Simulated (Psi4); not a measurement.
**C2H4ClSi (SMILES C=C[SiH]Cl) at UHF/aug-cc-pVQZ (density fitting, sweep point 3)**

What is the vertical doublet–quartet gap of C2H4ClSi at UHF/aug-cc-pVQZ (density fitting, sweep point 3)? The job is set up through a Python script.

Program for the calculation: Psi4 1.11.

## (1) Starting point

The species is C2H4ClSi (8 atoms), meant as a doublet with charge 0. As SMILES, `C=C[SiH]Cl`. The coordinates come from a PBE0-D4/def2-TZVP relaxation.

Bond lengths: C1–C2 1.335 Å, C2–Si3 1.841 Å, Si3–Cl4 2.059 Å, C1–H5 1.087 Å, C1–H6 1.086 Å, C2–H7 1.088 Å, Si3–H8 1.489 Å. Angles: C1–C2–Si3 122.0°, C2–Si3–Cl4 111.3°, C1–C2–H7 119.1°, Si3–C2–H7 118.7°, C2–C1–H5 121.9°, C2–C1–H6 122.0°, C2–Si3–H8 111.0°, Cl4–Si3–H8 109.0°, H5–C1–H6 116.1°.

## (2) The energy at UHF/aug-cc-pVQZ (density fitting, sweep point 3)

File job.py:

```python
import psi4

psi4.set_memory('1600 MB')
psi4.set_num_threads(1)
psi4.set_output_file('psi4.out', False)

m = psi4.geometry("""
0 2
C      1.22265280     1.94074873    -1.24665232
C      1.18769287    -0.12604473     0.19917713
Si    -1.70755653    -1.21433801     1.78975961
Cl    -1.94944147    -5.09829211     1.77879920
H     -0.48547064     3.00126303    -1.66409283
H      2.95534269     2.65487623    -2.08342305
H      2.95042940    -1.11682814     0.56994140
H     -3.99922740    -0.14947734     0.55085517
units au
symmetry c1
""")

psi4.set_options(dict(basis='aug-cc-pVQZ', reference='uhf', puream=True, scf_type='df', maxiter=100))

E = psi4.energy('scf')
print('E =', round(E, 9))
```

Command:

```sh
python job.py
```

psi4.out:

```text
[...]
  Running in c1 symmetry.
[...]
  Nuclear repulsion =  182.848461684770228
[...]
  Multiplicity = 2
[...]
  Nalpha       = 24
  Nbeta        = 23
[...]
    Number of basis functions: 512
[...]
   @DF-UHF iter   1:  -826.33926152649121   -5.54593e-01   1.05023e-03 ADIIS/DIIS
[...]
   @DF-UHF iter  13:  -826.56903606033302   -5.42059e-07   2.74007e-07 DIIS
[...]
   @S^2 Observed:                8.650143611E-01
[...]
    Orbital Energies [Eh]
    ---------------------
    Alpha Occupied:
       1A   -104.826445     2A    -68.818818     3A    -11.257649
       4A    -11.232576     5A    -10.553688     6A     -8.021388
       7A     -8.019446     8A     -8.019094     9A     -6.165285
      10A     -4.276930    11A     -4.268573    12A     -4.267589
      13A     -1.098517    14A     -1.056319    15A     -0.811808
      16A     -0.706174    17A     -0.636743    18A     -0.584946
      19A     -0.526267    20A     -0.495485    21A     -0.491823
      22A     -0.449974    23A     -0.418021    24A     -0.326505
    Alpha Virtual:
      25A      0.023956    26A      0.032873    27A      0.035141
[...]
  @DF-UHF Final Energy:  -826.56903606033302
   => Energetics <=
    Nuclear Repulsion Energy =            182.8484616847702284
    One-Electron Energy =               -1504.6688569944067240
    Two-Electron Energy =                 495.2513592493034480
    Total Energy =                       -826.5690360603330191
  UHF NO Occupations:
  HONO-2 :   22  A 1.9987596
  HONO-1 :   23  A 1.9440366
  HONO-0 :   24  A 1.0000000
  LUNO+0 :   25  A 0.0559634
  LUNO+1 :   26  A 0.0012404
[...]
 Multipole Moments:
 ------------------------------------------------------------------------------------
     Multipole            Electronic (a.u.)      Nuclear  (a.u.)        Total (a.u.)
 ------------------------------------------------------------------------------------
 L = 1.  Multiply by 2.5417464519 to convert [e a0] to [Debye]
 Dipole X            :         -2.7363613            3.0515260            0.3151647
 Dipole Y            :         -6.9788379            7.7245170            0.7456791
 Dipole Z            :          3.5093570           -3.7566111           -0.2472541
 Magnitude           :                                                    0.8464637
[...]
```

The script printed:

```text
E = -826.56903606
```

It took 2.2 min on 1 thread of Intel Xeon 6975P-C (Granite Rapids), shared host; peak memory 1.4 GiB.

## (3) The quartet

File job.py:

```python
import psi4

psi4.set_memory('1600 MB')
psi4.set_num_threads(1)
psi4.core.set_output_file('psi4.out', False)

m = psi4.geometry("""
0 4
C      1.22265280     1.94074873    -1.24665232
C      1.18769287    -0.12604473     0.19917713
Si    -1.70755653    -1.21433801     1.78975961
Cl    -1.94944147    -5.09829211     1.77879920
H     -0.48547064     3.00126303    -1.66409283
H      2.95534269     2.65487623    -2.08342305
H      2.95042940    -1.11682814     0.56994140
H     -3.99922740    -0.14947734     0.55085517
units bohr
symmetry c1
""")

psi4.set_options({
    'reference': 'uhf',
    'puream': True,
    'scf_type': 'df',
    'maxiter': 100,
})

e, wfn = psi4.energy('hf/aug-cc-pVQZ', return_wfn=True)
print(f'hf/aug-cc-pVQZ energy: {e:.10f} Eh')
```

Command:

```sh
python job.py
```

psi4.out:

```text
[...]
  Running in c1 symmetry.
[...]
  Nuclear repulsion =  182.848461684770228
[...]
  Multiplicity = 4
[...]
  Nalpha       = 25
  Nbeta        = 22
[...]
    Number of basis functions: 512
[...]
   @DF-UHF iter   1:  -826.04651127981879   -2.61843e-01   1.19497e-03 ADIIS/DIIS
[...]
   @DF-UHF iter  12:  -826.44166509196941   -5.31306e-07   4.10566e-07 DIIS
[...]
   @S^2 Observed:                3.773656436E+00
[...]
    Orbital Energies [Eh]
    ---------------------
    Alpha Occupied:
       1A   -104.825125     2A    -68.821305     3A    -11.245656
       4A    -11.244120     5A    -10.552564     6A     -8.020267
       7A     -8.018565     8A     -8.017810     9A     -6.166960
      10A     -4.278603    11A     -4.270511    12A     -4.268675
      13A     -1.116722    14A     -1.094692    15A     -0.850073
      16A     -0.716610    17A     -0.646793    18A     -0.594670
      19A     -0.564649    20A     -0.527910    21A     -0.501368
      22A     -0.485955    23A     -0.453730    24A     -0.350206
      25A     -0.254200
    Alpha Virtual:
[...]
  @DF-UHF Final Energy:  -826.44166509196941
   => Energetics <=
    Nuclear Repulsion Energy =            182.8484616847702284
    One-Electron Energy =               -1504.4157719703068778
    Two-Electron Energy =                 495.1256451935672658
    Total Energy =                       -826.4416650919694121
  UHF NO Occupations:
  HONO-2 :   23  A 1.0000000
  HONO-1 :   24  A 1.0000000
  HONO-0 :   25  A 1.0000000
  LUNO+0 :   26  A 0.0044176
  LUNO+1 :   27  A 0.0034799
[...]
 Multipole Moments:
 ------------------------------------------------------------------------------------
     Multipole            Electronic (a.u.)      Nuclear  (a.u.)        Total (a.u.)
 ------------------------------------------------------------------------------------
 L = 1.  Multiply by 2.5417464519 to convert [e a0] to [Debye]
 Dipole X            :         -2.6213764            3.0515260            0.4301496
 Dipole Y            :         -7.0419415            7.7245170            0.6825755
 Dipole Z            :          3.5245398           -3.7566111           -0.2320713
 Magnitude           :                                                    0.8395207
[...]
```

On the terminal:

```text
hf/aug-cc-pVQZ energy: -826.4416650920 Eh
```

It took 2.2 min on 1 thread of Intel Xeon 6975P-C (Granite Rapids), shared host; peak memory 1.4 GiB.

## (4) Results

At UHF/aug-cc-pVQZ (density fitting, sweep point 3):

| quantity | value |
| --- | --- |
| doublet: total energy | -826.56904 Eh |
| doublet: dipole moment | 2.15 D |
| doublet: HOMO energy (highest over α and β) | -8.88 eV |
| doublet: LUMO energy (lowest over α and β) | 0.63 eV |
| doublet: ⟨S²⟩ | 0.865 |
| quartet: total energy | -826.44167 Eh |
| quartet: dipole moment | 2.13 D |
| quartet: HOMO energy (highest over α and β) | -6.92 eV |
| quartet: LUMO energy (lowest over α and β) | -0.45 eV |
| quartet: ⟨S²⟩ | 3.774 |
| vertical energy of the quartet above the doublet | 3.466 eV |

**Reading.** At this shape the quartet lies 3.47 eV (334 kJ/mol) above the doublet. ⟨S²⟩ (doublet) is 0.87 where a pure doublet has 0.75: the reference is spin-contaminated.
